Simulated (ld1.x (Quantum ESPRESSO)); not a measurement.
# A PAW potential for erbium, from input to tests, part 2 of 2

Aim: build the potential from the settings below, then test how well it stands in for the atom: other configurations, scattering, ghost states and the plane-wave cutoff that it needs.

ld1.x (Quantum ESPRESSO) 7.5; PBE, scalar-relativistic. The steps go on from the part before.

## Step 3: Transferability test

Contents of Er.test.in:

```
 &input
   title='Er', zed=68., rel=1, dft='PBE', iswitch=2,
   config='[Xe] 4f12 5d0 6s2 6p0'
 /
 &test
   file_pseudo='Er.UPF', nconf=8,
   configts(1)='4f12 5s2 5p6 5d0 6s2 6p0',
   configts(2)='4f12 5s2 5p6 5d0 6s1 6p0',
   configts(3)='4f12 5s2 5p6 5d0 6s0 6p0',
   configts(4)='4f11 5s2 5p6 5d0 6s0 6p0',
   configts(5)='4f11 5s2 5p6 5d1 6s2 6p0',
   configts(6)='4f12 5s2 5p5 5d0 6s2 6p0',
   configts(7)='4f12 5s2 5p6 5d0 6s0 6p1',
   configts(8)='4f12 5s2 5p6 5d0 6s1.5 6p0'
 /
```

Started as:

```console
$ ld1.x < Er.test.in > Er.test.out
```

Er.test.out, the pseudopotential blocks, each with the warnings that came before it:

```text
     ---------------------- Testing the pseudopotential ----------------------

     Er
     scalar relativistic calculation

     atomic number is 68.00   valence charge is 22.00
     dft =SLA  PW   PBX  PBC   lsd =0 sic =0 latt =0  beta=0.20 tr2=1.0E-14
     mesh =1267 r(mesh) = 100.03222 xmin = -7.00 dx = 0.01250

     n l     nl             e AE (Ry)        e PS (Ry)    De AE-PS (Ry)
     4 3     4F   1(12.00)       -0.23043       -0.23066        0.00023
     1 0     5S   1( 2.00)       -3.81161       -3.81177        0.00016
     2 1     5P   1( 6.00)       -1.93906       -1.93924        0.00017
     3 2     5D   1( 0.00)       -0.06717       -0.06726        0.00009
     2 0     6S   1( 2.00)       -0.28155       -0.28162        0.00006
     3 1     6P   1( 0.00)       -0.08328       -0.08333        0.00005

     eps = 8.0E-15  iter = 16

     Etot =  -26172.745710 Ry,  -13086.372855 Ha, -356098.346314 eV
     Etotps =  -886.036376 Ry,    -443.018188 Ha,  -12055.139027 eV

     Ekin =     716.184776 Ry,     358.092388 Ha,    9744.190285 eV
     Encl =   -1420.211526 Ry,    -710.105763 Ha,  -19322.962190 eV
     Ehrt =     373.251728 Ry,     186.625864 Ha,    5078.348474 eV
     Ecxc =    -555.261355 Ry,    -277.630677 Ha,   -7554.715595 eV

     ---------------------- End of pseudopotential test ----------------------

     ---------------------- Testing the pseudopotential ----------------------

     Er
     scalar relativistic calculation

     atomic number is 68.00   valence charge is 22.00
     dft =SLA  PW   PBX  PBC   lsd =0 sic =0 latt =0  beta=0.20 tr2=1.0E-14
     mesh =1267 r(mesh) = 100.03222 xmin = -7.00 dx = 0.01250

     n l     nl             e AE (Ry)        e PS (Ry)    De AE-PS (Ry)
     4 3     4F   1(12.00)       -0.71428       -0.71233       -0.00195
     1 0     5S   1( 2.00)       -4.30073       -4.30084        0.00011
     2 1     5P   1( 6.00)       -2.42710       -2.42624       -0.00086
     3 2     5D   1( 0.00)       -0.48993       -0.48987       -0.00006
     2 0     6S   1( 1.00)       -0.66574       -0.66581        0.00007
     3 1     6P   1( 0.00)       -0.40271       -0.40245       -0.00026

     eps = 4.1E-15  iter = 27

     Etot =  -26172.276656 Ry,  -13086.138328 Ha, -356091.964506 eV
     Etotps =  -885.567048 Ry,    -442.783524 Ha,  -12048.753489 eV
     dEtot_ae =       0.469054 Ry
     dEtot_ps =       0.469328 Ry,   Delta E=      -0.000274 Ry

     Ekin =     716.097007 Ry,     358.048504 Ha,    9742.996129 eV
     Encl =   -1409.585907 Ry,    -704.792954 Ha,  -19178.393283 eV
     Ehrt =     362.907023 Ry,     181.453511 Ha,    4937.601585 eV
     Ecxc =    -554.985171 Ry,    -277.492585 Ha,   -7550.957921 eV

     ---------------------- End of pseudopotential test ----------------------

     ---------------------- Testing the pseudopotential ----------------------

     Er
     scalar relativistic calculation

     atomic number is 68.00   valence charge is 22.00
     dft =SLA  PW   PBX  PBC   lsd =0 sic =0 latt =0  beta=0.20 tr2=1.0E-14
     mesh =1267 r(mesh) = 100.03222 xmin = -7.00 dx = 0.01250

     n l     nl             e AE (Ry)        e PS (Ry)    De AE-PS (Ry)
     4 3     4F   1(12.00)       -1.28158       -1.27290       -0.00868  !
     1 0     5S   1( 2.00)       -4.87461       -4.87199       -0.00262
     2 1     5P   1( 6.00)       -2.99670       -2.99060       -0.00609  !
     3 2     5D   1( 0.00)       -0.99065       -0.99016       -0.00049
     2 0     6S   1( 0.00)       -1.09388       -1.09380       -0.00008
     3 1     6P   1( 0.00)       -0.75666       -0.75436       -0.00230

     eps = 7.3E-15  iter = 26

     Etot =  -26171.398004 Ry,  -13085.699002 Ha, -356080.009847 eV
     Etotps =  -884.688047 Ry,    -442.344024 Ha,  -12036.794082 eV
     dEtot_ae =       1.347705 Ry
     dEtot_ps =       1.348329 Ry,   Delta E=      -0.000623 Ry

     Ekin =     716.110502 Ry,     358.055251 Ha,    9743.179728 eV
     Encl =   -1397.436828 Ry,    -698.718414 Ha,  -19013.096637 eV
     Ehrt =     351.351980 Ry,     175.675990 Ha,    4780.387223 eV
     Ecxc =    -554.713702 Ry,    -277.356851 Ha,   -7547.264396 eV

     ---------------------- End of pseudopotential test ----------------------

     Warning: n=2, l=1 expected 0 nodes, found 2
     Warning: n=3, l=2 expected 0 nodes, found 1
     ---------------------- Testing the pseudopotential ----------------------

     Er
     scalar relativistic calculation

     atomic number is 68.00   valence charge is 22.00
     dft =SLA  PW   PBX  PBC   lsd =0 sic =0 latt =0  beta=0.20 tr2=1.0E-14
     mesh =1267 r(mesh) = 100.03222 xmin = -7.00 dx = 0.01250

     n l     nl             e AE (Ry)        e PS (Ry)    De AE-PS (Ry)
     4 3     4F   1(11.00)       -2.60479       -2.53799       -0.06679  !
     1 0     5S   1( 2.00)       -6.02604       -5.93781       -0.08823  !
     2 1     5P   1( 6.00)       -4.06990       -3.99830       -0.07160  !
     3 2     5D   1( 0.00)       -1.83607       -1.83607        0.00000
     2 0     6S   1( 0.00)       -1.74015       -1.72089       -0.01926  !
     3 1     6P   1( 0.00)       -1.30360       -1.31905        0.01545  !

     eps = 3.9E-16  iter = 46

     Etot =  -26169.471292 Ry,  -13084.735646 Ha, -356053.795590 eV
     Etotps =  -882.811247 Ry,    -441.405623 Ha,  -12011.258911 eV
     dEtot_ae =       3.274418 Ry
     dEtot_ps =       3.225129 Ry,   Delta E=       0.049289 Ry

     Ekin =     714.418797 Ry,     357.209399 Ha,    9720.162919 eV
     Encl =   -1372.140453 Ry,    -686.070227 Ha,  -18668.921930 eV
     Ehrt =     328.404565 Ry,     164.202283 Ha,    4468.171737 eV
     Ecxc =    -553.494156 Ry,    -276.747078 Ha,   -7530.671636 eV

     ---------------------- End of pseudopotential test ----------------------

     BEWARE! Errors in PS-KS equations
     Warning: n=1, l=0 expected 0 nodes, found 1
     ---------------------- Testing the pseudopotential ----------------------

     Er
     scalar relativistic calculation

     atomic number is 68.00   valence charge is 22.00
     dft =SLA  PW   PBX  PBC   lsd =0 sic =0 latt =0  beta=0.20 tr2=1.0E-14
     mesh =1267 r(mesh) = 100.03222 xmin = -7.00 dx = 0.01250

     n l     nl             e AE (Ry)        e PS (Ry)    De AE-PS (Ry)
     4 3     4F   1(11.00)       -0.69693       -2.26598        1.56905  !
     1 0     5S   1( 2.00)       -4.11729       -5.66588        1.54859  !
     2 1     5P   1( 6.00)       -2.18720       -3.72684        1.53964  !
     3 2     5D   1( 1.00)       -0.15329       -0.16525        0.01196  !
     2 0     6S   1( 2.00)       -0.32436       -0.19867       -0.12569  !
     3 1     6P   1( 0.00)       -0.09803       -0.07494       -0.02309  !

     eps = 8.3E-15  iter =113

     Etot =  -26172.393787 Ry,  -13086.196893 Ha, -356093.558155 eV
     Etotps =  -883.531392 Ry,    -441.765696 Ha,  -12021.056984 eV
     dEtot_ae =       0.351923 Ry
     dEtot_ps =       2.504984 Ry,   Delta E=      -2.153061 Ry

     Ekin =     714.501155 Ry,     357.250578 Ha,    9721.283454 eV
     Encl =   -1378.158304 Ry,    -689.079152 Ha,  -18750.798953 eV
     Ehrt =     333.773655 Ry,     166.886828 Ha,    4541.221928 eV
     Ecxc =    -553.647899 Ry,    -276.823950 Ha,   -7532.763412 eV

     ---------------------- End of pseudopotential test ----------------------

     ---------------------- Testing the pseudopotential ----------------------

     Er
     scalar relativistic calculation

     atomic number is 68.00   valence charge is 22.00
     dft =SLA  PW   PBX  PBC   lsd =0 sic =0 latt =0  beta=0.20 tr2=1.0E-14
     mesh =1267 r(mesh) = 100.03222 xmin = -7.00 dx = 0.01250

     n l     nl             e AE (Ry)        e PS (Ry)    De AE-PS (Ry)
     4 3     4F   1(12.00)       -1.09390       -1.04457       -0.04933  !
     1 0     5S   1( 2.00)       -4.67479       -4.63945       -0.03534  !
     2 1     5P   1( 5.00)       -2.76380       -2.72239       -0.04141  !
     3 2     5D   1( 0.00)       -0.68806       -0.68806        0.00000
     2 0     6S   1( 2.00)       -0.78302       -0.77996       -0.00307
     3 1     6P   1( 0.00)       -0.47540       -0.49098        0.01558  !

     eps = 2.0E-15  iter = 39

     Etot =  -26170.407955 Ry,  -13085.203978 Ha, -356066.539542 eV
     Etotps =  -883.721040 Ry,    -441.860520 Ha,  -12023.637271 eV
     dEtot_ae =       2.337755 Ry
     dEtot_ps =       2.315336 Ry,   Delta E=       0.022418 Ry

     Ekin =     719.834117 Ry,     359.917059 Ha,    9793.842101 eV
     Encl =   -1405.091692 Ry,    -702.545846 Ha,  -19117.246366 eV
     Ehrt =     356.279486 Ry,     178.139743 Ha,    4847.429350 eV
     Ecxc =    -554.742951 Ry,    -277.371476 Ha,   -7547.662356 eV

     ---------------------- End of pseudopotential test ----------------------

     ---------------------- Testing the pseudopotential ----------------------

     Er
     scalar relativistic calculation

     atomic number is 68.00   valence charge is 22.00
     dft =SLA  PW   PBX  PBC   lsd =0 sic =0 latt =0  beta=0.20 tr2=1.0E-14
     mesh =1267 r(mesh) = 100.03222 xmin = -7.00 dx = 0.01250

     n l     nl             e AE (Ry)        e PS (Ry)    De AE-PS (Ry)
     4 3     4F   1(12.00)       -0.81858       -0.78502       -0.03357  !
     1 0     5S   1( 2.00)       -4.40875       -4.38842       -0.02033  !
     2 1     5P   1( 6.00)       -2.53304       -2.50331       -0.02973  !
     3 2     5D   1( 0.00)       -0.56882       -0.56490       -0.00391
     2 0     6S   1( 0.00)       -0.72599       -0.72279       -0.00320
     3 1     6P   1( 1.00)       -0.45785       -0.46240        0.00455

     eps = 1.7E-15  iter = 29

     Etot =  -26172.010921 Ry,  -13086.005461 Ha, -356088.349009 eV
     Etotps =  -885.304650 Ry,    -442.652325 Ha,  -12045.183383 eV
     dEtot_ae =       0.734788 Ry
     dEtot_ps =       0.731726 Ry,   Delta E=       0.003062 Ry

     Ekin =     719.348486 Ry,     359.674243 Ha,    9787.234751 eV
     Encl =   -1410.946182 Ry,    -705.473091 Ha,  -19196.900768 eV
     Ehrt =     361.327066 Ry,     180.663533 Ha,    4916.105171 eV
     Ecxc =    -555.034019 Ry,    -277.517010 Ha,   -7551.622538 eV

     ---------------------- End of pseudopotential test ----------------------

     ---------------------- Testing the pseudopotential ----------------------

     Er
     scalar relativistic calculation

     atomic number is 68.00   valence charge is 22.00
     dft =SLA  PW   PBX  PBC   lsd =0 sic =0 latt =0  beta=0.20 tr2=1.0E-14
     mesh =1267 r(mesh) = 100.03222 xmin = -7.00 dx = 0.01250

     n l     nl             e AE (Ry)        e PS (Ry)    De AE-PS (Ry)
     4 3     4F   1(12.00)       -0.46071       -0.46018       -0.00053
     1 0     5S   1( 2.00)       -4.04430       -4.04457        0.00027
     2 1     5P   1( 6.00)       -2.17150       -2.17145       -0.00005
     3 2     5D   1( 0.00)       -0.26698       -0.26700        0.00001
     2 0     6S   1( 1.50)       -0.46710       -0.46716        0.00006
     3 1     6P   1( 0.00)       -0.23577       -0.23574       -0.00003

     eps = 9.7E-15  iter = 18

     Etot =  -26172.559231 Ry,  -13086.279616 Ha, -356095.809146 eV
     Etotps =  -885.849789 Ry,    -442.924895 Ha,  -12052.600386 eV
     dEtot_ae =       0.186478 Ry
     dEtot_ps =       0.186587 Ry,   Delta E=      -0.000108 Ry

     Ekin =     716.142148 Ry,     358.071074 Ha,    9743.610292 eV
     Encl =   -1415.135747 Ry,    -707.567874 Ha,  -19253.902705 eV
     Ehrt =     368.269071 Ry,     184.134536 Ha,    5010.555967 eV
     Ecxc =    -555.125261 Ry,    -277.562630 Ha,   -7552.863940 eV

     ---------------------- End of pseudopotential test ----------------------
```

1 test gave no usable energy difference (4f11 5s2 5p6 5d1 6s2 6p0).

Energies count from the reference configuration 4f12 5s2 5p6 5d0 6s2 6p0; the error is all-electron less pseudo. A star marks tests that logged a warning.

```tsv
valence configuration	charge	ΔE all-electron (eV)	error AE − PS (meV)
4f12 5s2 5p6 5d0 6s1 6p0	+1	6.382	-3.7
4f12 5s2 5p6 5d0 6s0 6p0	+2	18.336	-8.5
4f11 5s2 5p6 5d0 6s0 6p0 *	+3	44.551	+671
4f12 5s2 5p5 5d0 6s2 6p0	+1	31.807	+305
4f12 5s2 5p6 5d0 6s0 6p1	+1	9.997	+42
4f12 5s2 5p6 5d0 6s1.5 6p0	+0.5	2.537	-1.5
```

## Step 4: Logarithmic derivatives

Taken from the files of the generation run. The phase is arctan(r·u′/u) with u = r·R, unwrapped, with energies in Ry. A pole is an energy at which the radial function vanishes at the test radius. The pseudo phase is shifted by a multiple of π to meet the all-electron one at the reference energy. Levels narrower than the energy grid can be missing from the poles. Left out: s, p, where the overlap operator is not positive , so their phases aren't trusted. The last column is the largest difference on the grid between −1 and +1 Ry.

| channel | radius (bohr) | reference (Ry) | poles AE | poles PS | window around the reference with phases within 0.05 rad (Ry) | largest difference near zero (rad) |
| --- | --- | --- | --- | --- | --- | --- |
| d | 2.72 | -0.07 | 0.98 | 0.98 | below 3.2 | 0.001 |
| f | 2.72 | -0.23 | -0.19, 4.18 | -0.19, 4.17 | the whole range | 0.004 |

Phases (rad) along the scan:

```csv
E (Ry),f AE,f PS,d AE,d PS
-6.00,1.430,1.430,1.419,1.419
-5.48,1.424,1.424,1.411,1.411
-4.96,1.418,1.418,1.403,1.403
-4.44,1.411,1.411,1.393,1.393
-3.92,1.402,1.402,1.381,1.381
-3.40,1.392,1.392,1.365,1.365
-2.88,1.381,1.381,1.346,1.345
-2.36,1.366,1.366,1.319,1.319
-1.84,1.347,1.347,1.278,1.278
-1.32,1.321,1.321,1.210,1.210
-0.80,1.277,1.277,1.058,1.058
-0.28,0.715,0.711,0.447,0.447
0.24,-1.895,-1.895,-1.124,-1.124
0.76,-2.021,-2.021,-1.502,-1.502
1.28,-2.267,-2.268,-1.637,-1.637
1.80,-2.999,-3.002,-1.730,-1.731
2.32,-4.048,-4.051,-1.834,-1.836
2.84,-4.434,-4.435,-2.003,-2.015
3.36,-4.588,-4.589,-2.442,-2.533
3.88,-4.675,-4.676,-3.603,-3.843
4.40,-4.737,-4.738,-4.252,-4.391
4.92,-4.792,-4.794,-4.462,-4.594
```

## Step 5: Plane-wave convergence, by spherical Bessel functions

This step uses the generator's waves and projectors in a separate script. Basis: spherical Bessel functions vanishing at 20 bohr, q² up to the cutoff; potential fixed at the reference.

No cutoffs are read. The overlap operator is not positive in s, p (lowest eigenvalue -0.877), so the test is not defined there. The ghost test is not conclusive.

## Step 6: What came out

What follows sums up all 2 parts.

| quantity | value |
| --- | --- |
| cutoffs | not determined |
| bound ghosts | not determined |
| largest test error (AE − PS) | +671 meV, for 4f11 5s2 5p6 5d0 6s0 6p0 (one of 2 tests with a warning) (1 test unsolved) |
| largest phase difference near zero energy, channels read | 0.004 rad |
| lowest eigenvalue of the overlap (Bessel basis) | -0.877 (p) |

In words: The overlap operator is not positive definite in s, p, so a plane-wave run would break down once the basis is large enough. The worst unpolarised test, 4f11 5s2 5p6 5d0 6s0 6p0, is off by 671 meV on 44.6 eV; by total energies transferability rates as poor. Of the tests 1 gave no usable energy difference, which is a warning in itself. No cutoffs are read. Ghosts could not be judged. Near zero energy the phases of the channels with partial waves that could be evaluated agree within 0.004 rad. These are tests on the free atom; a crystal test is still owed.

The calculation behind this took 4.2 s (wall time) on one thread of Intel Xeon 6975P-C. The machine was shared with other jobs.
